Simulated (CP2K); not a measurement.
# SnH2SCl (SMILES [SH][SnH][Cl]), step by step

Wanted: a structure relaxation (AM1), then the harmonic vibrations of SnH2SCl. 

Program for the calculation: CP2K 2026.2.

1 further run of the same task is left out (set aside as unsound or not needed).

### Step 1. The structure to begin with

The species is SnH2SCl (5 atoms), meant as a doublet with charge 0. As SMILES, `[SH][SnH][Cl]`. All atoms were displaced at random from a relaxed shape. The run starts from this shape.

Bond lengths: S1–Sn2 2.481 Å, Sn2–Cl3 2.397 Å, S1–H4 1.330 Å. Angles: S1–Sn2–Cl3 102.2°, Sn2–S1–H4 98.2°.

### Step 2. A structure relaxation at AM1 (run 1)

The input, molecule.xyz:

```xyz
5

S     -1.487846    -0.658677    -0.412091
Sn     0.386066     0.444952     0.781513
Cl     1.740483    -1.422558     1.432985
H     -1.993084     0.418050    -1.006239
H      1.437743     1.263000    -0.780127
```

The input, job.inp:

```
&GLOBAL
    PROJECT job
    RUN_TYPE GEO_OPT
    PRINT_LEVEL LOW
&END

&FORCE_EVAL
    METHOD Quickstep
    &DFT
        MULTIPLICITY 2
        LSD T
        &QS
            METHOD AM1
            EPS_DEFAULT 1.0E-10
            &SE
                &COULOMB
                    CUTOFF [angstrom] 50
                    RC_RANGE [angstrom] 0
                &END
                &EXCHANGE
                    CUTOFF [angstrom] 50
                    RC_RANGE [angstrom] 0
                &END
            &END
        &END
        # cluster boundary conditions
        &POISSON
            PERIODIC NONE
            POISSON_SOLVER ANALYTIC
        &END
        # SCF settings
        &SCF
            SCF_GUESS ATOMIC
            EPS_SCF 1.0E-07
            MAX_SCF 100
            ADDED_MOS 2
            &DIAGONALIZATION
                ALGORITHM STANDARD
            &END
            &MIXING
                METHOD DIRECT_P_MIXING
                ALPHA 0.4
            &END
        &END
        # extra output
        &PRINT
            &MOMENTS
                PERIODIC F
                REFERENCE COM
                MAX_MOMENT 1
            &END
            &MULLIKEN OFF
            &END
            &HIRSHFELD OFF
            &END
        &END
    &END
    &SUBSYS
        &CELL
            ABC 19.7 18.7 18.4
            PERIODIC NONE
        &END
        &TOPOLOGY
            COORD_FILE_NAME molecule.xyz
            COORD_FILE_FORMAT XYZ
            &CENTER_COORDINATES
            &END
        &END
    &END
&END

# ionic moves
&MOTION
    &GEO_OPT
        OPTIMIZER BFGS
        MAX_ITER 100
        MAX_FORCE 1.0E-04
        RMS_FORCE 6.7E-05
    &END
    &PRINT
        &TRAJECTORY
            &EACH
                GEO_OPT 1
            &END
        &END
        &FORCES ON
            &EACH
                GEO_OPT 1
            &END
        &END
        &RESTART OFF
        &END
        &RESTART_HISTORY OFF
        &END
    &END
&END
```

The run is started by

```console
$ OMP_NUM_THREADS=1 cp2k.psmp job.inp > job.out
```

Output:

```text
CP2K| version string:                                       CP2K version 2026.2
 CP2K| Input file name                                                   job.inp

 GLOBAL| Basis set file name                                           BASIS_SET
 GLOBAL| Potential file name                                           POTENTIAL
 GLOBAL| Coordinate file name                                       molecule.xyz
 GLOBAL| Method name                                                        CP2K
 GLOBAL| Project name                                                        job
 GLOBAL| Run type                                                        GEO_OPT
 GLOBAL| FFT library                                                       FFTW3
 GLOBAL| Diagonalization library                                       ScaLAPACK
 GLOBAL| Global print level                                                  LOW
 GLOBAL| Total number of message passing processes                             1
 GLOBAL| Number of threads for this process                                    1
 GLOBAL| CPU model name                                                  UNKNOWN

 GENERATE|  Preliminary Number of Bonds generated:                             0
 GENERATE|  Achieved consistency in connectivity generation.

                                   2008 - 2015

 SEMIEMPIRICAL|                             Coulomb Integral cutoff/taper values
 SEMIEMPIRICAL| Cutoff [a.u.]                                             94.486
 SEMIEMPIRICAL| Taper  [a.u.]                                             94.486
 SEMIEMPIRICAL| Range  [a.u.]                                              0.000

 SEMIEMPIRICAL|                            Exchange Integral cutoff/taper values
 SEMIEMPIRICAL| Cutoff [a.u.]                                             94.486
 SEMIEMPIRICAL| Taper  [a.u.]                                             94.486
 SEMIEMPIRICAL| Range  [a.u.]                                              0.000

 TOTAL NUMBERS AND MAXIMUM NUMBERS

  Total number of            - Atomic kinds:                                   4
                             - Atoms:                                          5
                             - Shell sets:                                     8
                             - Shells:                                         8
                             - Primitive Cartesian functions:                 48
                             - Cartesian basis functions:                     14
                             - Spherical basis functions:                     14

  Maximum angular momentum of the orbital basis functions:                     1

 SCF PARAMETERS         Density guess:                                    ATOMIC
                        --------------------------------------------------------
                        max_scf:                                             100
                        max_scf_history:                                       0
                        max_diis:                                              4
                        --------------------------------------------------------
                        eps_scf:                                        1.00E-07
                        eps_scf_history:                                0.00E+00
                        eps_diis:                                       1.00E-01
                        eps_eigval:                                     1.00E-05
                        --------------------------------------------------------
                        level_shift [a.u.]:                             0.000000
                        added MOs                                         2    2
                        --------------------------------------------------------
                        Mixing method:                           DIRECT_P_MIXING
                        --------------------------------------------------------
                        No outer SCF

 BFGS| Use rational function optimization for step estimation:                NO
 BFGS| Use model Hessian for initial guess:                                  YES
 BFGS| Restart Hessian:                                                       NO
 BFGS| Trust radius:                                                       0.472

 *******************************************************************************
 ***                     STARTING GEOMETRY OPTIMIZATION                      ***
 ***                                   BFGS                                  ***
 *******************************************************************************

 Extrapolation method: initial_guess

 Spin 1

 Number of electrons:                                                         10
 Number of occupied orbitals:                                                 10
 Number of molecular orbitals:                                                12

 Spin 2

 Number of electrons:                                                          9
 Number of occupied orbitals:                                                  9
 Number of molecular orbitals:                                                11

 Number of orbital functions:                                                 14
 Number of independent orbital functions:                                     14

 SCF WAVEFUNCTION OPTIMIZATION

[... 49 lines left out ...]
 SE_DIPOLE| Dipole type                                             non-periodic
[... 89 lines left out ...]
 SE_DIPOLE| Dipole type                                             non-periodic
[... 27 lines left out ...]
 OPT| Convergence limit for maximum gradient                        0.0001000000
[... 79 lines left out ...]
 SE_DIPOLE| Moment [a.u.]          -0.32325323      -1.78317617       0.48483117
[... 27 lines left out ...]
 OPT| Maximum gradient is converged                                           NO
[... 73 lines left out ...]
 SE_DIPOLE| Moment [Debye]         -0.02311524      -4.27964439       0.36972262
[... 29 lines left out ...]
 OPT| Convergence limit for RMS gradient                            0.0000670000
[... 71 lines left out ...]
 SE_DIPOLE| Derivative [a.u.]       0.00000000       0.00000000       0.00000000
[... 29 lines left out ...]
 OPT| RMS gradient is converged                                               NO
[... 75 lines left out ...]
 OPT| Total energy [hartree]                                      -24.9843671650
[... 49 lines left out ...]
  Step     Update method      Time    Convergence         Total energy    Change
[... 62 lines left out ...]
 OPT| Convergence limit for maximum step size                       0.0030000000
[... 67 lines left out ...]
  *** SCF run converged in    25 steps ***
[... 32 lines left out ...]
 OPT| Maximum step size is converged                                          NO
[... 67 lines left out ...]
  Total energy [eV]:                                         -679.87251552392729
[... 28 lines left out ...]
 OPT| Convergence limit for RMS step size                           0.0015000000
[... 70 lines left out ...]
  Heat of formation [kcal/mol]:                               -15.58004045374529
[... 26 lines left out ...]
 OPT| RMS step size is converged                                              NO
[... 69 lines left out ...]
 SE_DIPOLE| Dipole type                                             non-periodic
[... 27 lines left out ...]
 OPT| Convergence limit for maximum gradient                        0.0001000000
[... 72 lines left out ...]
 SE_DIPOLE| Moment [a.u.]          -0.01945167      -1.49949030       0.31462136
[... 27 lines left out ...]
 OPT| Maximum gradient is converged                                           NO
[... 74 lines left out ...]
 SE_DIPOLE| Moment [Debye]         -0.09175054      -3.78604715       0.79759087
[... 29 lines left out ...]
 OPT| Convergence limit for RMS gradient                            0.0000670000
[... 73 lines left out ...]
 SE_DIPOLE| Derivative [a.u.]       0.00000000       0.00000000       0.00000000
[... 29 lines left out ...]
 OPT| RMS gradient is converged                                               NO
[... 75 lines left out ...]
 OPT| Total energy [hartree]                                      -24.9851482236
[... 49 lines left out ...]
  Step     Update method      Time    Convergence         Total energy    Change
[... 51 lines left out ...]
 OPT| Convergence limit for maximum step size                       0.0030000000
[... 59 lines left out ...]
  *** SCF run converged in    17 steps ***
[... 32 lines left out ...]
 OPT| Maximum step size is converged                                          NO
[... 66 lines left out ...]
  Total energy [eV]:                                         -679.88102689693096
[... 28 lines left out ...]
 OPT| Convergence limit for RMS step size                           0.0015000000
[... 76 lines left out ...]
  Heat of formation [kcal/mol]:                               -15.74452635589128
[... 26 lines left out ...]
 OPT| RMS step size is converged                                              NO
[... 65 lines left out ...]
 SE_DIPOLE| Dipole type                                             non-periodic
[... 27 lines left out ...]
 OPT| Convergence limit for maximum gradient                        0.0001000000
[... 63 lines left out ...]
 SE_DIPOLE| Moment [a.u.]          -0.07621298      -1.45386969       0.31830022
[... 27 lines left out ...]
 OPT| Maximum gradient is converged                                           NO
[... 68 lines left out ...]
 SE_DIPOLE| Moment [Debye]         -0.19831105      -3.70195947       0.81497147
[... 29 lines left out ...]
 OPT| Convergence limit for RMS gradient                            0.0000670000
[... 69 lines left out ...]
 SE_DIPOLE| Derivative [a.u.]       0.00000000       0.00000000       0.00000000
[... 29 lines left out ...]
 OPT| RMS gradient is converged                                              YES
[... 67 lines left out ...]
 OPT| Total energy [hartree]                                      -24.9851758107
[... 3 lines left out ...]
 OPT| Step size                                                     0.0027148459
 OPT| Trust radius                                                  0.4724315332
 OPT| Decrease in energy                                                     YES
 OPT| Used time [s]                                                        0.054
 OPT|
 OPT| Maximum step size                                             0.0027148459
 OPT| Convergence limit for maximum step size                       0.0030000000
 OPT| Maximum step size is converged                                         YES
 OPT|
 OPT| RMS step size                                                 0.0011282960
 OPT| Convergence limit for RMS step size                           0.0015000000
 OPT| RMS step size is converged                                             YES
 OPT|
 OPT| Maximum gradient                                              0.0000372597
 OPT| Convergence limit for maximum gradient                        0.0001000000
 OPT| Maximum gradient is converged                                          YES
 OPT|
 OPT| RMS gradient                                                  0.0000184856
 OPT| Convergence limit for RMS gradient                            0.0000670000
 OPT| RMS gradient is converged                                              YES
 OPT| **************************************************************************
 OPT| Estimated peak process memory after this step [MiB]                    139

 *******************************************************************************
 ***                    GEOMETRY OPTIMIZATION COMPLETED                      ***
 *******************************************************************************

 write_final_structure: Optimization converged, writing XYZ file gladly:
  job-FINAL-1_23.xyz

 write_final_structure: Optimization converged, writing CIF file gladly:
  job-FINAL-1_23.cif

 write_final_structure: Done!

                    Reevaluating energy at the minimum

 Extrapolation method: ASPC

 Spin 1

 Number of electrons:                                                         10
 Number of occupied orbitals:                                                 10
 Number of molecular orbitals:                                                12

 Spin 2

 Number of electrons:                                                          9
 Number of occupied orbitals:                                                  9
 Number of molecular orbitals:                                                11

 Number of orbital functions:                                                 14
 Number of independent orbital functions:                                     14

 SCF WAVEFUNCTION OPTIMIZATION

  Step     Update method      Time    Convergence         Total energy    Change
  ------------------------------------------------------------------------------
     1 P_Mix/Diag. 0.40E+00    0.0     0.00015262       -24.9851756269 -2.50E+01
     2 P_Mix/Diag. 0.40E+00    0.0     0.00012275       -24.9851756725 -4.56E-08
     3 DIIS/Diag.  0.11E-04    0.0     0.00020126       -24.9851757097 -3.72E-08
     4 DIIS/Diag.  0.45E-05    0.0     0.00001362       -24.9851758094 -9.97E-08
     5 DIIS/Diag.  0.64E-05    0.0     0.00003884       -24.9851758079  1.43E-09
     6 DIIS/Diag.  0.14E-05    0.0     0.00000890       -24.9851758106 -2.67E-09
     7 DIIS/Diag.  0.54E-06    0.0     0.00000288       -24.9851758107 -9.50E-11
     8 DIIS/Diag.  0.33E-06    0.0     0.00000101       -24.9851758107 -1.83E-11
     9 DIIS/Diag.  0.25E-06    0.0     0.00000145       -24.9851758107 -3.83E-12
    10 DIIS/Diag.  0.13E-06    0.0     0.00000038       -24.9851758107 -3.22E-12
    11 DIIS/Diag.  0.11E-06    0.0     0.00000040       -24.9851758107 -2.42E-13
    12 DIIS/Diag.  0.81E-07    0.0     0.00000045       -24.9851758107 -3.20E-13
    13 DIIS/Diag.  0.11E-06    0.0     0.00000036       -24.9851758107  2.77E-13
    14 DIIS/Diag.  0.88E-07    0.0     0.00000013       -24.9851758107 -2.70E-13
    15 DIIS/Diag.  0.79E-07    0.0     0.00000008       -24.9851758107 -7.46E-14

  *** SCF run converged in    15 steps ***

  Core-core repulsion energy [eV]:                            613.45927320212354
  Core Hamiltonian energy [eV]:                             -1107.55126369579443
  Two-electron integral energy [eV]:                         -371.57843843036437
  Electronic energy [eV]:                                   -1293.34048291097656

  Total energy [eV]:                                         -679.88120970885302

  Atomic reference energy [eV]:                               679.19833441383105
  Heat of formation [kcal/mol]:                               -15.74747965174686

 SE_DIPOLE| Dipole type                                             non-periodic
 SE_DIPOLE| Moment [a.u.]          -0.07769704      -1.46009067       0.32358469
 SE_DIPOLE| Moment [Debye]         -0.19748615      -3.71117994       0.82247018
 SE_DIPOLE| Derivative [a.u.]       0.00000000       0.00000000       0.00000000

 ENERGY| Total FORCE_EVAL ( QS ) energy [hartree]            -24.985175810712871

 MEMORY| Estimated peak process memory [MiB]                                 139

 -------------------------------------------------------------------------------
 -                                                                             -
 -                                T I M I N G                                  -
 -                                                                             -
 -------------------------------------------------------------------------------
 SUBROUTINE                       CALLS  ASD         SELF TIME        TOTAL TIME
                                MAXIMUM       AVERAGE  MAXIMUM  AVERAGE  MAXIMUM
 CP2K                                 1  1.0    0.004    0.004    1.924    1.924
 cp_geo_opt                           1  2.0    0.000    0.000    1.912    1.912
 geoopt_bfgs                          1  3.0    0.005    0.005    1.912    1.912
 cp_eval_at                          25  4.0    0.004    0.004    1.892    1.892
 qs_energies                         25  6.0    0.001    0.001    1.842    1.842
 qs_forces                           24  5.0    0.002    0.002    1.837    1.837
 scf_env_do_scf                      25  7.0    0.001    0.001    1.751    1.751
 scf_env_do_scf_inner_loop          583  8.0    0.042    0.042    1.750    1.750
 qs_scf_new_mos                     583  9.0    0.010    0.010    1.296    1.296
 calculate_dm_sparse               1214 10.0    0.007    0.007    0.902    0.902
 cp_dbcsr_plus_fm_fm_t             1214 11.0    0.015    0.015    0.890    0.890
 dbcsr_multiply_generic            1214 12.0    0.042    0.042    0.664    0.664
 make_m2s                          2428 13.0    0.023    0.023    0.347    0.347
 rebuild_ks_matrix                  607  9.9    0.001    0.001    0.338    0.338
 build_se_fock_matrix               607 10.9    0.010    0.010    0.336    0.336
 -------------------------------------------------------------------------------

 -------------------------------------------------------------------------------
```

It took 2.3 s on 1 thread of Arm Neoverse N1, shared host; peak memory 0.14 GiB.

Steps, from the record of the run:

```csv
step,energy from the first frame kept (eV),largest force (eV/Å)
1,0.0000,1.2337
2,1.2709,7.9729
3,-0.0799,0.4425
4,-0.0939,0.1706
5,-0.1035,0.2206
6,-0.1087,0.2605
7,-0.1150,0.1393
8,-0.1168,0.0926
9,-0.1183,0.0776
10,-0.1195,0.0808
11,-0.1210,0.0802
12,-0.1225,0.1012
13,-0.1239,0.0987
14,-0.1248,0.0679
15,-0.1251,0.0467
16,-0.1253,0.0232
17,-0.1254,0.0174
18,-0.1254,0.0207
19,-0.1255,0.0101
20,-0.1255,0.0132
21,-0.1255,0.0124
22,-0.1255,0.0089
23,-0.1255,0.0029
24,-0.1255,0.0029
```

After the run. Bond lengths: S1–Sn2 2.394 Å, Sn2–Cl3 2.289 Å, S1–H4 1.329 Å, Sn2–H5 1.630 Å. Angles: S1–Sn2–Cl3 112.5°, S1–Sn2–H5 115.0°, Cl3–Sn2–H5 107.5°, Sn2–S1–H4 99.6°.

(Part 1 of 2 ends here.)
